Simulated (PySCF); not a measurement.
# C8H8: a tour of settings, part 2 of 2

PySCF 2.14.0. Atoms count from 0. The steps go on from the part before.

## 6. Shielding tensors: PBE0/pcSseg-1

The job: settings as JSON, then the geometry in Å.

```
{"job": {"kind": "nmr", "xc": "PBE0", "basis": "pcSseg-1", "pop": false, "scf": {"guess": "huckel", "conv": 1e-08}}, "charge": 0, "multiplicity": 1}
C     -2.124242     1.790780    -2.549980
C     -1.831355     1.045906    -1.660827
C     -1.437887     0.167680    -0.579223
C      0.007516     0.447460    -0.142351
C      0.428286    -0.440790     0.944826
C      0.147759    -1.425556     1.790015
C      1.479739    -0.856269     1.855001
C      2.691388    -0.779078     2.348383
H     -2.397720     2.435471    -3.330467
H     -1.528536    -0.871858    -0.907228
H     -2.112711     0.316957     0.268710
H      0.688792     0.319878    -0.990582
H      0.103463     1.487098     0.188840
H     -0.545938    -2.137469     2.167500
H      3.405762    -0.063933     1.977350
H      3.018087    -1.427335     3.143590
```

Method: GIAO PBE0/pcSseg-1 NMR shielding, non-relativistic, gas phase.

The program printed:

```text
final grid: 132640 points
cycle   1  E = -307.0946544775  dE = -1.668e+00  |g| = 2.726e+00  |ddm| = 4.958e+00
cycle   2  E = -301.6747876712  dE =  5.420e+00  |g| = 4.353e+00  |ddm| = 4.299e+01
cycle   3  E = -308.7141089965  dE = -7.039e+00  |g| = 1.036e+00  |ddm| = 4.281e+01
cycle   4  E = -308.9842270518  dE = -2.701e-01  |g| = 5.679e-01  |ddm| = 1.729e+00
cycle   5  E = -309.0569431985  dE = -7.272e-02  |g| = 1.309e-01  |ddm| = 6.273e-01
cycle   6  E = -309.0593615091  dE = -2.418e-03  |g| = 8.713e-02  |ddm| = 2.222e-01
cycle   7  E = -309.0612284802  dE = -1.867e-03  |g| = 1.962e-02  |ddm| = 8.387e-02
cycle   8  E = -309.0613148569  dE = -8.638e-05  |g| = 5.446e-03  |ddm| = 2.017e-02
cycle   9  E = -309.0613203472  dE = -5.490e-06  |g| = 3.078e-03  |ddm| = 8.413e-03
cycle  10  E = -309.0613225801  dE = -2.233e-06  |g| = 6.541e-04  |ddm| = 3.039e-03
cycle  11  E = -309.0613227022  dE = -1.221e-07  |g| = 1.586e-04  |ddm| = 9.415e-04
cycle  12  E = -309.0613227082  dE = -5.996e-09  |g| = 5.149e-05  |ddm| = 2.125e-04
converged SCF energy = -309.0613227082

GIAO shielding tensors (ppm)
atom      isotropic    diamagn.    paramagn.     s11        s22        s33       span
  0 C      110.697     257.329    -146.633     38.569     39.047    254.474    215.905
  1 C       99.459     256.591    -157.132     -2.544      4.736    296.185    298.729
  2 C      168.251     248.668     -80.417    154.194    168.282    182.276     28.081
  3 C      155.757     247.259     -91.503    142.151    150.835    174.284     32.133
  4 C       32.170     246.566    -214.396    -87.307      9.230    174.588    261.895
  5 C       53.512     255.416    -201.904    -55.362     27.079    188.820    244.182
  6 C       60.173     262.087    -201.914    -59.517     33.495    206.541    266.058
  7 C      123.659     258.335    -134.676     54.748    137.506    178.722    123.974
  8 H       30.242      33.772      -3.531     25.001     25.125     40.598     15.597
  9 H       29.054      28.281       0.773     23.638     29.219     34.305     10.667
 10 H       29.023      27.605       1.418     23.624     29.168     34.277     10.652
 11 H       28.777      29.939      -1.162     24.232     28.602     33.496      9.264
 12 H       28.781      29.405      -0.623     24.284     28.534     33.526      9.242
 13 H       24.019      33.758      -9.739     21.312     24.757     25.988      4.676
 14 H       27.766      33.220      -5.455     24.543     26.995     31.759      7.215
 15 H       27.814      26.971       0.843     24.566     26.807     32.070      7.504
```

Wall time 23 s (1 thread of Arm Neoverse V1, shared host); peak memory 0.84 GiB.

The references, computed at this level on geometries of the same kind, shield at (ppm): ¹H TMS 31.72, ¹³C TMS 186.9. Their shielding less the atom's gives the shift. The references are single molecules in the gas phase. Atoms listed in one row are averaged.

```csv
atoms,environment,σ (ppm),δ (ppm),δ scaled to CDCl3
C4,fully substituted alkene carbon,32.2,154.8,149.1
C5,alkene CH,53.5,133.4,128.3
C6,fully substituted alkene carbon,60.2,126.8,121.8
C1,alkyne carbon,99.5,87.5,83.5
C0,terminal alkyne carbon,110.7,76.2,72.5
C7,terminal =CH2 carbon,123.7,63.3,59.8
C3,allylic sp3 CH2,155.8,31.2,28.5
C2,propargylic sp3 CH2,168.3,18.7,16.3
H13,hydrogen on an alkene CH,24.02,7.70,7.36
H14,hydrogen on a terminal =CH2 carbon,27.77,3.95,3.83
H15,hydrogen on a terminal =CH2 carbon,27.81,3.90,3.78
"H11, H12",hydrogen on an allylic sp3 CH2,28.78,2.94,2.88
"H9, H10",hydrogen on a propargylic sp3 CH2,29.04,2.68,2.63
H8,hydrogen on a terminal alkyne carbon,30.24,1.48,1.50
```

The scaled column applies a straight-line fit of computed shieldings to shifts measured in CDCl3 (root-mean-square error 0.16 ppm for H, 1.9 ppm for C).

Ring of atoms C4, C5, C6: NICS(0) -23.9, NICS(1) -8.5, NICS(1)zz -12.4 ppm (means of both faces).

In rings of three or four atoms NICS is ruled by the nearby σ bonds, so it says little on aromaticity.

## 7. Run by run: electronic excitations

Excitations and ground-state properties, with basis size and wall time:

```csv
run,lowest singlet (eV),brightest (eV),f,gap (eV),α (Å³),μ (D),functions,time
HF/6-31++G**,5.39,5.39,0.017,9.05,13.00,2.22,192,17 s
KT3/def2-SVPD,3.95,5.04,0.024,3.59,14.19,1.85,224,59 s
```

## 8. Summary of results

This closing draws on all 2 parts.

```
                                                                  quantity                                                  value
                            largest coupling of the table (PBE0/6-31++G**)                                ¹J(C,H) C0–H8, 240.6 Hz
                                             lowest singlet (HF/6-31++G**)                            5.39 eV (230 nm), f = 0.017
                                                            lowest triplet                                                3.63 eV
potential on the surface of density 0.002 e/bohr³, 1st and 99th percentile                                     -1.25 V and 1.60 V
                                    ¹³C shifts against TMS (PBE0/pcSseg-1)  154.8, 133.4, 126.8, 87.5, 76.2, 63.3, 31.2, 18.7 ppm
    ¹H shifts against TMS (PBE0/pcSseg-1, means over atoms taken as alike)                 7.70, 3.95, 3.90, 2.94, 2.68, 1.48 ppm
                                               range of the lowest singlet                                        3.95 to 5.39 eV
                                             property runs in this session        5, of which 0 failed and 1 gave unsound results
```

In words: Single values in the summary come from the first sound run of each kind (PBE0/pcSseg-1; PBE0/6-31++G**; HF/6-31++G**), which need not be the best level. Of the pairs tabulated at PBE0/6-31++G**, C0–H8 couples most strongly (240.6 Hz; Fermi contact 241.5 Hz). Couplings across rotatable bonds belong to this one conformer; where others are populated, the observed values are averages, and the simulated multiplets take (2 J gauche + J anti)/3 across rotating chain bonds. The lowest singlet, at 5.39 eV, is HOMO→LUMO 0.39, HOMO→LUMO+2 0.38 and is weak. The lowest triplet lies 1.76 eV below the lowest singlet. H13 (hydrogen on an alkene CH) lies farthest downfield among hydrogen, at 7.70 ppm; olefinic region. At PBE0/pcSseg-1: The largest span, 299 ppm, is at C1, where the paramagnetic term is -157 ppm. The lowest singlet runs from 3.95 eV (KT3/def2-SVPD) to 5.39 eV (HF/6-31++G**), while the orbital gap spans 3.59 to 9.05 eV. Some runs use the Tamm-Dancoff approximation and others full TDDFT, which shifts states apart from functional and basis. The lowest state need not be the same one in every run. The runs solved for a few states only, so the brightest column depends on that window. Couplings from bases without tight functions are rough.
